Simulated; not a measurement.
# ReOs: one candidate of a structure search

Aim: relax a trial structure of ReOs and see where it ends.

Program: an electronic-structure code. Level of theory: DFT PBE, scalar-relativistic, plane waves, PAW. These are calculated values, not measurements.

## Step 1: Starting point

The structure is hexagonal, space group P6/mmm (No. 191). Conventional cell: a = 3.048 Å, b = 3.048 Å, c = 4.084 Å, α = 90.00°, β = 90.00°, γ = 120.00°. Around Re (site symmetry 6/mmm) lie 2 Os at 2.04 Å. Around Os (site symmetry 6/mmm) lie 2 Re at 2.04 Å.

Coordinates:

```
CELL_PARAMETERS angstrom
3.04814 0.00000 0.00000
-1.52407 2.63977 0.00000
0.00000 0.00000 4.08390
ATOMIC_POSITIONS crystal
Re 0.00000 0.00000 0.00000
Os 0.00000 0.00000 0.50000
```

A structure generator made this guess: random cell by space group and Wyckoff sites (P6/mmm, No. 191). Its size is a rough estimate.

## Step 2: Probe: one point on a coarse mesh

The input, input.yaml:

```yaml
crystal:
  lattice:
    - [3.04814445, 0.0, 0.0]
    - [-1.52407223, 2.63977053, 0.0]
    - [0.0, 0.0, 4.08389655]
  atoms:
    - { symbol: Re, position: [0.0, 0.0, 0.0] }
    - { symbol: Os, position: [0.0, 0.0, 0.5] }
basis:
  ecutwfc: 420
kpoints:
  mp_grid: { grid: [6, 6, 4] }
hamiltonian:
  xc: pbe
scf:
  occupations: { method: gaussian, width: 0.1 }
  lower_state_search: "off"
output:
  forces: true
  stress: true
  eigenvalues: true
```

The run is started by

```bash
$ dft run input.yaml --threads 1 --pin off --max-ram 2560MiB --backend cpu --events-out ev --progress --plain --runs-dir out
```

The log of the run (excerpt; [...] marks lines left out):

```text
Warning: RAYON_NUM_THREADS=1 ignored (pool sized by the plan → 1); use --threads N
[...]
Pseudopotentials: kind: paw
Pseudopotential: Re, paw, valence charge 15, recommended cutoff 420 eV (normal), Re.paw
Pseudopotential: Os, paw, valence charge 16, recommended cutoff 420 eV (normal), Os.paw
Functional definition: PBE
[...]
Crystal: 2 atoms, lattice volume = 32.861 Å³
Basis set: ecut = 420 eV, 649 PW (Γ), exchange–correlation on 48×48×60 points (8 copies of the dense FFT grid, shifted against one another)
Bands: 20, of which v1, the nominal top of the filled ones, is band 16 counted from 1 (15 counted from 0)
Symmetry: 24 space group operations
Space group: P6/mmm (ITA 191), of the structure as read, at distance tolerance 3.2e-5 Å
k-points: 21 of 144
[...]
SCF iter   1: F=—  HF=-22245.386087 eV  |F-HF|=—  |Δ(HF+E_count)|=         —  Δρ=3.23e-2  dr2=3.39e-1  ethr=1.77e-3  ⟨swp⟩=5.0  Hψ=4116  notcnv=0  defer=5
[...]
SCF iter   7: F=-22245.316979 eV  HF=-22245.316979 eV  |F-HF|=5.64e-10  |Δ(HF+E_count)|=   1.79e-8  Δρ=5.51e-6  dr2=3.13e-9  ethr=3.23e-10  ⟨swp⟩=6.7  Hψ=2088  notcnv=0
[...]
SCF converged after 7 iterations
Free energy (F): -22245.316979 eV
[...]
E sigma→0 (E₀):  -22245.310746 eV
Entropy (-TS):   -0.012467 eV (-6.234 meV/atom)
Fermi energy:    21.545798 eV
[...]
--- Forces (eV/Å), atoms counted from 1 ---
  atom   1  Re     0.00000000     0.00000000     0.00000000
  atom   2  Os     0.00000000    -0.00000000     0.00000000
[...]
--- Stress (GPa, compression-positive) ---
      -34.623032       0.000000       0.000000
        0.000000     -34.623032       0.000000
        0.000000       0.000000     267.694111
  P = ⅓ Tr σ = 66.1493 GPa (661.493 kbar)
--- Band table (eV; the first three rows and the last of 21) ---
  k-point 0: bands = ["-64.8772", "-58.6853", "-26.9865", "-24.0559", "-24.0559", "-20.2448", "-20.2448", "-19.4100", "12.2494", "13.2072", "16.1003", "16.1003", "18.3286", "18.3286", "18.8424", "21.5559", "21.5559", "23.2864", "27.4987", "27.4987", "32.1634", "37.5615", "37.5615", "37.9012"]
[...]
```

It took 1.2 s on 1 thread of AMD EPYC 7R13 (Zen 3), shared host; peak memory 0.33 GiB.

The probe gives pressure 66.1 GPa, largest force 0.00 eV/Å, gap on this mesh none (metal). A guess like this is first relaxed loosely on the coarse mesh.

## Step 3: Coarse relaxation

input.yaml: that of step 2 with these lines changed.

```diff
@@ -21 +21,6 @@
   eigenvalues: true
+relax:
+  adjacent_minimum: "off"
+  f_tol: 0.04
+  max_steps: 70
+  cell: { stress_tol: 0.4 }
```

The run is started by

```bash
$ dft run input.yaml --threads 1 --pin off --max-ram 2560MiB --backend cpu --events-out ev --progress --plain --runs-dir out
```

The log of the run:

```text
Warning: RAYON_NUM_THREADS=1 ignored (pool sized by the plan → 1); use --threads N
Engine: dft, x86_64-unknown-linux-gnu
[... 4 set-up lines as earlier in the session ...]
  parameter kappa = 0.804
  parameter beta = 0.06672455060314922
  exchange = pbe_x(kappa = kappa, mu = beta*pi^2/3)
  correlation = pbe_c(beta = beta)
Crystal: 2 atoms, lattice volume = 32.861 Å³
Basis set: ecut = 420 eV, 649 PW (Γ), exchange–correlation on 48×48×60 points (8 copies of the dense FFT grid, shifted against one another)
Bands: 20, of which v1, the nominal top of the filled ones, is band 16 counted from 1 (15 counted from 0)
[... 2 set-up lines as earlier in the session ...]
k-points: 21 of 144
Non-local potential: Re, projectors of the file, l = 0: 3, l = 1: 2, l = 2: 2, l = 3: 1
Non-local potential: Os, projectors of the file, l = 0: 3, l = 1: 2, l = 2: 2, l = 3: 1
PAW form: soft (Blöchl's): semilocal exchange-correlation on the pseudo side does not see the compensation charge
PAW one-centre angular grid: Re, 590 points (default); XC on 64 Gauss nodes
PAW one-centre angular grid: Os, 590 points (default); XC on 64 Gauss nodes
Initial density: superposition of atomic densities (neutral atoms: chi_scale 0, normalization atom), corrected by the library's trained network
Initial wavefunctions: pseudopotential atomic-orbital guess
Functional: x = pbe(κ = 0.804, μ = 0.2195149727645171), c = pbe(β = 0.06672455060314922)
SCF iter   1: F=—  HF=-22245.386087 eV  |F-HF|=—  |Δ(HF+E_count)|=         —  Δρ=3.23e-2  dr2=3.39e-1  ethr=1.77e-3  ⟨swp⟩=5.0  Hψ=4116  notcnv=0  defer=5
automatic band count: the SCF goes on with 24 bands, as 20 were too few: the levels above may hold too much charge
preconditioner: auto → none  [metal: Δε(μ)=0.013 eV  Ē_g=10.974 eV  σ=0.100 eV  W_gap=0.07  n_scr=8 (ndim 8)  ℏωp=25.1 eV  f_vac=0.000  D(μ)=2.41/eV (n_scr^D=22)  sad-step TF]
SCF iter   2: F=—  HF=-22245.339173 eV  |F-HF|=—  |Δ(HF+E_count)|=   4.69e-2  Δρ=1.66e-2  dr2=1.57e-1  ethr=1.09e-3  ⟨swp⟩=1.0  Hψ=672  notcnv=0  defer=8
SCF iter   3: F=—  HF=-22245.318711 eV  |F-HF|=—  |Δ(HF+E_count)|=   2.05e-2  Δρ=5.10e-3  dr2=1.16e-2  ethr=5.06e-4  ⟨swp⟩=1.2  Hψ=456  notcnv=0  defer=8
SCF iter   4: F=—  HF=-22245.317161 eV  |F-HF|=—  |Δ(HF+E_count)|=   1.55e-3  Δρ=1.60e-3  dr2=1.27e-3  ethr=3.76e-5  ⟨swp⟩=1.8  Hψ=564  notcnv=0  defer=10
SCF iter   5: F=—  HF=-22245.316978 eV  |F-HF|=—  |Δ(HF+E_count)|=   1.83e-4  Δρ=2.06e-4  dr2=6.25e-6  ethr=4.09e-6  ⟨swp⟩=1.1  Hψ=454  notcnv=0  defer=10
SCF iter   6: F=—  HF=-22245.316979 eV  |F-HF|=—  |Δ(HF+E_count)|=   1.12e-6  Δρ=4.25e-5  dr2=8.25e-7  ethr=2.02e-8  ⟨swp⟩=2.0  Hψ=634  notcnv=0  defer=14
SCF iter   7: F=-22245.316979 eV  HF=-22245.316979 eV  |F-HF|=5.60e-10  |Δ(HF+E_count)|=   1.78e-8  Δρ=5.51e-6  dr2=3.13e-9  ethr=3.23e-10  ⟨swp⟩=6.7  Hψ=2094  notcnv=0
SCF 1 converged in 7 iterations: F = -22245.316979 eV  dr2 = 3.13e-9
relax step   1: F+E_penalty+E_count = -22245.31697931 eV  Δ(F+E_penalty+E_count) = +0.000e0 eV  max|allowed force component| = 2.054e-33 eV/Å  Δτ_max = 0.0000 Å  P = +66.149 GPa  Ω = 32.861 Å³  (7 SCF iters, dr2 threshold 1.00e-7 eV, accepted)
Crystal: 2 atoms, lattice volume = 33.968 Å³
Basis set: ecut = 420 eV, 651 PW (Γ), exchange–correlation on 48×48×60 points (8 copies of the dense FFT grid, shifted against one another)
Bands: 24, of which v1, the nominal top of the filled ones, is band 16 counted from 1 (15 counted from 0)
Initial density: handed on by an earlier stage of this run
Initial wavefunctions: those handed on with the density
iter 1 solved again at ethr=2.72e-4 eV; its pass at ethr=3.10e-3 eV (dr2=8.42e-2 eV) is discarded
SCF iter   1: F=—  HF=-22247.579712 eV  |F-HF|=—  |Δ(HF+E_count)|=         —  Δρ=1.80e-2  dr2=8.31e-2  ethr=2.72e-4  ⟨swp⟩=1.1  Hψ=2640  notcnv=0
preconditioner: auto → none  [metal: Δε(μ)=0.074 eV  Ē_g=10.425 eV  σ=0.100 eV  W_gap=0.40  n_scr=8 (ndim 8)  ℏωp=24.7 eV  f_vac=0.000  D(μ)=2.24/eV (n_scr^D=22)]
SCF iter   2: F=—  HF=-22247.565911 eV  |F-HF|=—  |Δ(HF+E_count)|=   1.38e-2  Δρ=5.51e-3  dr2=5.87e-3  ethr=2.68e-4  ⟨swp⟩=1.0  Hψ=504  notcnv=0
SCF iter   3: F=—  HF=-22247.565394 eV  |F-HF|=—  |Δ(HF+E_count)|=   5.17e-4  Δρ=2.40e-3  dr2=1.20e-3  ethr=1.89e-5  ⟨swp⟩=1.2  Hψ=516  notcnv=0
SCF iter   4: F=—  HF=-22247.565337 eV  |F-HF|=—  |Δ(HF+E_count)|=   5.66e-5  Δρ=3.16e-4  dr2=3.60e-5  ethr=3.88e-6  ⟨swp⟩=1.0  Hψ=504  notcnv=0
SCF iter   5: F=—  HF=-22247.565365 eV  |F-HF|=—  |Δ(HF+E_count)|=   2.80e-5  Δρ=8.99e-5  dr2=3.95e-6  ethr=1.16e-7  ⟨swp⟩=1.0  Hψ=504  notcnv=0
SCF iter   6: F=-22247.565365 eV  HF=-22247.565365 eV  |F-HF|=1.22e-8  |Δ(HF+E_count)|=   1.99e-7  Δρ=9.92e-6  dr2=2.05e-8  ethr=6.45e-10  ⟨swp⟩=3.0  Hψ=1621  notcnv=0
SCF 2 converged in 6 iterations: F = -22247.565365 eV  dr2 = 2.05e-8
relax step   2: F+E_penalty+E_count = -22247.56536526 eV  Δ(F+E_penalty+E_count) = -2.248e0 eV  max|allowed force component| = 1.233e-32 eV/Å  Δτ_max = 0.0000 Å  P = +33.574 GPa  Ω = 33.968 Å³  energy of the carried Pulay correction = -8.508e-4 eV  (6 SCF iters, dr2 threshold 2.00e-7 eV, accepted)
Crystal: 2 atoms, lattice volume = 33.740 Å³
iter 1 solved again at ethr=1.51e-4 eV; its pass at ethr=3.10e-3 eV (dr2=4.68e-2 eV) is discarded
SCF iter   1: F=—  HF=-22249.185549 eV  |F-HF|=—  |Δ(HF+E_count)|=         —  Δρ=1.11e-2  dr2=4.76e-2  ethr=1.51e-4  ⟨swp⟩=1.2  Hψ=2786  notcnv=0
preconditioner: auto → none  [metal: Δε(μ)=0.097 eV  Ē_g=10.291 eV  σ=0.100 eV  W_gap=0.45  n_scr=8 (ndim 8)  ℏωp=24.8 eV  f_vac=0.000  D(μ)=2.03/eV (n_scr^D=22)]
SCF iter   2: F=—  HF=-22249.171543 eV  |F-HF|=—  |Δ(HF+E_count)|=   1.40e-2  Δρ=4.01e-3  dr2=5.78e-3  ethr=1.51e-4  ⟨swp⟩=2.3  Hψ=726  notcnv=0
SCF iter   3: F=—  HF=-22249.170574 eV  |F-HF|=—  |Δ(HF+E_count)|=   9.69e-4  Δρ=8.45e-4  dr2=2.01e-4  ethr=1.87e-5  ⟨swp⟩=1.5  Hψ=578  notcnv=0
SCF iter   4: F=—  HF=-22249.170584 eV  |F-HF|=—  |Δ(HF+E_count)|=   9.78e-6  Δρ=1.09e-4  dr2=3.26e-6  ethr=6.48e-7  ⟨swp⟩=1.1  Hψ=510  notcnv=0
SCF iter   5: F=—  HF=-22249.170596 eV  |F-HF|=—  |Δ(HF+E_count)|=   1.24e-5  Δρ=1.65e-5  dr2=9.43e-8  ethr=1.05e-8  ⟨swp⟩=1.9  Hψ=615  notcnv=0
SCF iter   6: F=-22249.170596 eV  HF=-22249.170596 eV  |F-HF|=3.57e-9  |Δ(HF+E_count)|=   1.04e-9  Δρ=3.72e-6  dr2=4.94e-9  ethr=3.04e-10  ⟨swp⟩=2.2  Hψ=1635  notcnv=0
SCF 3 converged in 6 iterations: F = -22249.170596 eV  dr2 = 4.94e-9
relax step   3: F+E_penalty+E_count = -22249.17059642 eV  Δ(F+E_penalty+E_count) = -1.605e0 eV  max|allowed force component| = 8.217e-33 eV/Å  Δτ_max = 0.0000 Å  P = +12.362 GPa  Ω = 33.740 Å³  energy of the carried Pulay correction = -7.811e-4 eV  (6 SCF iters, dr2 threshold 2.00e-7 eV, accepted)
[... 11 lines left out ...]
relax step   4: F+E_penalty+E_count = -22250.08759996 eV  Δ(F+E_penalty+E_count) = -9.170e-1 eV  max|allowed force component| = 1.791e-28 eV/Å  Δτ_max = 0.0000 Å  P = +13.368 GPa  Ω = 31.574 Å³  energy of the carried Pulay correction = +6.799e-4 eV  (6 SCF iters, dr2 threshold 2.00e-7 eV, accepted)
[... 12 lines left out ...]
relax step   5: F+E_penalty+E_count = -22250.27654499 eV  Δ(F+E_penalty+E_count) = -1.889e-1 eV  max|allowed force component| = 9.167e-32 eV/Å  Δτ_max = 0.0000 Å  P = -5.901 GPa  Ω = 33.024 Å³  energy of the carried Pulay correction = -4.492e-4 eV  (7 SCF iters, dr2 threshold 2.00e-7 eV, accepted)
[... 12 lines left out ...]
relax step   6: F+E_penalty+E_count = -22250.30651338 eV  Δ(F+E_penalty+E_count) = -2.997e-2 eV  max|allowed force component| = 6.574e-32 eV/Å  Δτ_max = 0.0000 Å  P = -0.666 GPa  Ω = 32.255 Å³  energy of the carried Pulay correction = +8.662e-5 eV  (6 SCF iters, dr2 threshold 2.00e-7 eV, accepted)
[... 12 lines left out ...]
relax step   7: F+E_penalty+E_count = -22250.30674636 eV  Δ(F+E_penalty+E_count) = -2.330e-4 eV  max|allowed force component| = 7.568e-29 eV/Å  Δτ_max = 0.0000 Å  P = +0.052 GPa  Ω = 32.173 Å³  energy of the carried Pulay correction = +1.462e-4 eV  (6 SCF iters, dr2 threshold 2.00e-7 eV, accepted)
[... 12 lines left out ...]
relax step   8: F+E_penalty+E_count = -22250.32881636 eV  Δ(F+E_penalty+E_count) = -2.207e-2 eV  max|allowed force component| = 7.545e-29 eV/Å  Δτ_max = 0.0000 Å  P = +1.165 GPa  Ω = 32.173 Å³  stress off target by 3.17e0 GPa  SCF on the basis re-selected at this cell (its energy is not comparable with the rows above)  (6 SCF iters)
[... 14 lines left out ...]
relax step   9: F+E_penalty+E_count = -22250.32990806 eV  Δ(F+E_penalty+E_count) = -1.092e-3 eV  max|allowed force component| = 4.109e-33 eV/Å  Δτ_max = 0.0000 Å  P = -0.063 GPa  Ω = 32.277 Å³  energy of the carried Pulay correction = -7.799e-5 eV  (6 SCF iters, dr2 threshold 2.00e-7 eV, accepted)
iter 1 solved again at ethr=2.36e-8 eV; its pass at ethr=3.10e-3 eV (dr2=7.32e-6 eV) is discarded
SCF iter   1: F=—  HF=-22250.329973 eV  |F-HF|=—  |Δ(HF+E_count)|=         —  Δρ=1.54e-5  dr2=1.10e-8  ethr=2.36e-8  ⟨swp⟩=2.9  Hψ=3291  notcnv=0
preconditioner: auto → none  [insulator: Δε(μ)=0.104 eV  Ē_g=10.498 eV  σ=0.100 eV  W_gap=0.54  n_scr=10 (ndim 8)  ℏωp=25.3 eV  f_vac=0.000  D(μ)=3.11/eV (n_scr^D=36)  ε∞_Penn≈6.8]
SCF iter   2: F=—  HF=-22250.329972 eV  |F-HF|=—  |Δ(HF+E_count)|=   7.42e-7  Δρ=7.10e-6  dr2=2.52e-9  ethr=3.54e-11  ⟨swp⟩=2.3  Hψ=803  notcnv=0
iter 3 did not close the SCF: its close was put off for the readings that it lacked (scf_convergence_deferred on its scf_iter line)
SCF iter   3: F=-22250.329972 eV  HF=-22250.329972 eV  |F-HF|=1.78e-10  |Δ(HF+E_count)|=   1.03e-9  Δρ=1.37e-6  dr2=3.35e-10  ethr=8.14e-12  ⟨swp⟩=2.6  Hψ=845  notcnv=0
iter 4 did not close the SCF: its close was put off for the readings that it lacked (scf_convergence_deferred on its scf_iter line)
SCF iter   4: F=-22250.329972 eV  HF=-22250.329972 eV  |F-HF|=0.00e0  |Δ(HF+E_count)|=  1.82e-11  Δρ=3.12e-7  dr2=1.88e-11  ethr=1.08e-12  ⟨swp⟩=1.0  Hψ=504  notcnv=0
iter 5 did not close the SCF: its close was put off for the readings that it lacked (scf_convergence_deferred on its scf_iter line)
SCF iter   5: F=-22250.329972 eV  HF=-22250.329972 eV  |F-HF|=1.46e-11  |Δ(HF+E_count)|=  7.28e-12  Δρ=6.87e-8  dr2=1.10e-12  ethr=1.00e-12  ⟨swp⟩=1.0  Hψ=504  notcnv=0
iter 6 did not close the SCF: its close was put off for the readings that it lacked (scf_convergence_deferred on its scf_iter line)
SCF iter   6: F=-22250.329972 eV  HF=-22250.329972 eV  |F-HF|=3.64e-12  |Δ(HF+E_count)|=  7.28e-12  Δρ=8.23e-9  dr2=3.60e-14  ethr=1.00e-12  ⟨swp⟩=1.0  Hψ=504  notcnv=0
SCF iter   7: F=-22250.329972 eV  HF=-22250.329972 eV  |F-HF|=1.46e-11  |Δ(HF+E_count)|=  7.28e-12  Δρ=2.11e-9  dr2=1.94e-15  ethr=1.00e-12  ⟨swp⟩=1.0  Hψ=1092  notcnv=0
SCF 10 converged in 7 iterations: F = -22250.329972 eV  dr2 = 1.94e-15
relax step  10: F+E_penalty+E_count = -22250.32997202 eV  Δ(F+E_penalty+E_count) = -6.396e-5 eV  max|allowed force component| = 4.109e-32 eV/Å  Δτ_max = 0.0000 Å  P = -0.063 GPa  Ω = 32.277 Å³  stress off target by 3.33e-1 GPa  SCF on the basis re-selected at this cell (its energy is not comparable with the rows above)  (7 SCF iters)
basis re-selected at this cell: Δ(F+E_penalty+E_count) = -6.396e-5 eV, ΔP = -0.001 GPa vs the last step (what re-selecting the basis moved, of the pressure what is left beyond the Pulay correction that the steps carried, after the strain that the cell walked since its last selection, with what the two solves' SCF thresholds leave and, on support functions, any second-order correction that the steps lacked; it is no measure of the basis error at this ecutwfc). This SCF's stress stands 3.33e-1 GPa from its target on what of the cell is left free (relax.cell.stress_tol is 4.00e-1 GPa) and its largest allowed force component is 4.11e-32 eV/Å (relax.f_tol is 4.00e-2 eV/Å): within both
SCF converged after 7 iterations
Free energy (F): -22250.329972 eV
Harris-Foulkes:  -22250.329972 eV  (|F-HF|=1.46e-11)
Internal energy: -22250.314423 eV  (E = F + TS)
E sigma→0 (E₀):  -22250.322198 eV
Entropy (-TS):   -0.015549 eV (-7.774 meV/atom)
Fermi energy:    22.074244 eV
--- Per-component energies (eV) ---
  E_band       = -228.180040
  E_kinetic    = 1102.217578
  E_local      = -1852.817189  (includes V_loc(G=0)·N_el)
  E_nonlocal   = 49.533414
  E_hartree    = 706.096034
  E_xc         = -668.585822
  E_vxc        = -585.401182  (∫ρ·V_xc dr)
  E_paw        = -17671.602745  (= ΣΔE_a)
  E_vpaw       = -353.904614  (= ΣTr[D̂ρ^β])
  E_aug_tail   = -0.000116  (compensation charges beyond the density's cutoff)
  E_ewald      = -3915.155579
  E_smearing   = -0.015549  (= −TS)
  E_closure    = 0.000000  (closes the sum)
  Σ components = -22250.329972   (vs F -22250.329972, Δ=0.00e0)
--- Forces (eV/Å), atoms counted from 1 ---
  atom   1  Re     0.00000000    -0.00000000     0.00000000
  atom   2  Os     0.00000000     0.00000000     0.00000000
  max |Σ_I F_I| component: 0.00e0 eV/Å
--- Stress (GPa, compression-positive) ---
        0.071700       0.000000       0.000000
        0.000000       0.071700       0.000000
        0.000000       0.000000      -0.333025
  P = ⅓ Tr σ = -0.0632 GPa (-0.632 kbar)
--- Band table (eV; the first three rows and the last of 21) ---
  k-point 0: bands = ["-64.1396", "-58.1808", "-23.8864", "-23.2115", "-23.2115", "-20.0726", "-19.5844", "-19.5844", "12.3087", "16.0352", "16.1453", "19.6543", "19.6543", "20.8511", "20.8511", "20.9566", "20.9566", "21.1452", "25.3679", "25.3679", "31.7116", "34.8345", "38.5657", "38.5903"]
  k-point 1: bands = ["-64.1393", "-58.1814", "-23.8131", "-23.2109", "-23.2109", "-20.1798", "-19.5855", "-19.5855", "12.8571", "15.4393", "16.7709", "19.7641", "19.7641", "20.6844", "20.7119", "20.7119", "21.4196", "21.4196", "24.5466", "24.5466", "31.1266", "35.1676", "35.9195", "37.6605"]
  k-point 2: bands = ["-64.1391", "-58.1820", "-23.7356", "-23.2103", "-23.2103", "-20.2911", "-19.5867", "-19.5867", "14.0799", "14.1328", "18.5807", "18.8870", "19.9193", "19.9193", "20.5275", "20.5275", "22.3347", "22.3347", "23.3063", "23.3063", "32.1824", "32.8021", "35.9186", "36.4607"]
  k-point 20: bands = ["-64.0811", "-58.0973", "-23.6856", "-23.6856", "-23.6297", "-20.2214", "-20.2214", "-20.1441", "18.0342", "18.0342", "18.0664", "18.0664", "20.5299", "20.9411", "20.9411", "20.9834", "20.9834", "21.1403", "27.7589", "28.3267", "32.4168", "32.4168", "32.9859", "32.9859"]
--- Relaxed structure (8 steps of the walk, 8 accepted, 2 SCFs on fresh bases) ---
  F+E_penalty+E_count = -22250.32997202 eV   max|allowed force component| = 4.109e-32 eV/Å   (the final SCF, on the basis selected at the relaxed cell)
  cell:  # Å, volume = 32.2775 Å³
    - [2.756867475831344, 2.6108968013606372e-9, 0.0]
    - [-1.378433740176775, 2.387517267631577, 0.0]
    - [0.0, 0.0, 4.903846819012612]
  atoms:
    - { symbol: Re, position: [-1.4712273073131205e-36, -2.2740074378319043e-36, 0.0] }
    - { symbol: Os, position: [1.4712273073131205e-36, 2.2740074378319043e-36, 0.5] }
```

It took 12 s on 1 thread of AMD EPYC 7R13 (Zen 3), shared host; peak memory 0.34 GiB.

The steps of the relaxation:

| step | energy from step 1 (eV/cell) | largest force component (eV/Å) | pressure (GPa) | volume (Å³) |
| --- | --- | --- | --- | --- |
| 1 | 0.0000 | 0.0000 | 66.15 | 32.86 |
| 2 | -2.2484 | 0.0000 | 33.57 | 33.97 |
| 3 | -3.8536 | 0.0000 | 12.36 | 33.74 |
| 4 | -4.7706 | 0.0000 | 13.37 | 31.57 |
| 5 | -4.9596 | 0.0000 | -5.90 | 33.02 |
| 6 | -4.9895 | 0.0000 | -0.67 | 32.25 |
| 7 | -4.9898 | 0.0000 | 0.05 | 32.17 |
| 8 | -5.0118 | 0.0000 | 1.17 | 32.17 |
| 9 | -5.0129 | 0.0000 | -0.06 | 32.28 |
| 10 | -5.0130 | 0.0000 | -0.06 | 32.28 |

Step 1 is the start. Steps 8, 10 each repeat the geometry before them on a plane-wave basis chosen anew, so the energy can jump there without any move.

|  | before | after | change |
| --- | --- | --- | --- |
| a (Å) | 3.048 | 2.757 | -9.6 % |
| b (Å) | 3.048 | 2.757 | -9.6 % |
| c (Å) | 4.084 | 4.904 | +20.1 % |
| volume (Å³/atom) | 16.43 | 16.14 | -1.8 % |
| shortest distance (Å) | 2.042 | 2.452 | +20.1 % |
| space group (0.01 Å) | P6/mmm | P6/mmm | same |

Forces and stress were held to the start's 24 operations: a distortion of lower symmetry was not tested.

## Step 4: Spin check on a coarse mesh

The input, input.yaml:

```yaml
crystal:
  lattice:
    - [2.7568674758, 0.0, 0.0]
    - [-1.3784337379, 2.3875172689, 0.0]
    - [0.0, 0.0, 4.903846819]
  atoms:
    - { symbol: Re, position: [0.0, 0.0, 0.0], spin: 1.0 }
    - { symbol: Os, position: [0.0, 0.0, 0.5], spin: 1.0 }
basis:
  ecutwfc: 420
kpoints:
  mp_grid: { grid: [6, 6, 4] }
hamiltonian:
  xc: pbe
scf:
  occupations: { method: gaussian, width: 0.1 }
  lower_state_search: "off"
output:
  forces: true
  stress: true
  eigenvalues: true
  populations: true
magnetization:
  spin_polarized: true
```

The run is started by

```bash
$ dft run input.yaml --threads 1 --pin off --max-ram 2560MiB --backend cpu --events-out ev --progress --plain --runs-dir out
```

The log of the run (excerpt; [...] marks lines left out):

```text
[...]
SCF converged after 17 iterations
Magnetization: 0.0000 μB (15.5000 up, 15.5000 down)
Absolute magnetization: 0.0000 μB (∫|ρ↑−ρ↓|, with the PAW one-centre terms)
Spin contamination: 0.0000 ħ² per cell (⟨S²⟩ above its minimum at these occupations)
Per-site moments (μB) at R_I (Å): [(1.2329952020698021e-6, 1.0114184064187501), (-3.034483299326405e-7, 1.0114184064187501)]
Free energy (F): -22250.329972 eV
[...]
E sigma→0 (E₀):  -22250.322198 eV
Entropy (-TS):   -0.015549 eV (-7.774 meV/atom)
Fermi energy:    22.074244 eV
[...]
--- Forces (eV/Å), atoms counted from 1 ---
  atom   1  Re    -0.00000000    -0.00000000     0.00000000
  atom   2  Os    -0.00000000     0.00000000     0.00000000
[...]
--- Stress (GPa, compression-positive) ---
        0.071701      -0.000000       0.000000
       -0.000000       0.071701       0.000000
        0.000000       0.000000      -0.333028
  P = ⅓ Tr σ = -0.0632 GPa (-0.632 kbar)
--- Band table (eV; the first three rows and the last of 42) ---
  k-point 0 ↑: bands = ["-64.1396", "-58.1808", "-23.8864", "-23.2115", "-23.2115", "-20.0726", "-19.5844", "-19.5844", "12.3087", "16.0352", "16.1453", "19.6543", "19.6543", "20.8511", "20.8511", "20.9566", "20.9566", "21.1452", "25.3679", "25.3679", "31.7116"]
[...]
--- Löwdin populations: 2 sites ---
  site symbol       q [e]    m [muB]
     0     Re     14.8550     0.0000
     1     Os     15.8512    -0.0000
  spilling = 0.009477 (of n_electrons = 31.000000)
```

It took 2.4 s on 1 thread of AMD EPYC 7R13 (Zen 3), shared host; peak memory 0.33 GiB.

Site by site:

```
atom  Löwdin electrons
 Re1             14.86
 Os2             15.85
```

The Löwdin counts miss 0.29 of the 31 electrons, which the atomic orbitals do not span, so they are no charges.

The same cell is solved with trial moments on Os and Re. The largest site moment that stays is 0.00 μB and the cell's total 0.00 μB. The workflow keeps spin only above 0.25 μB on a site, so the next run goes without spin.

[end of part 1 of 2]
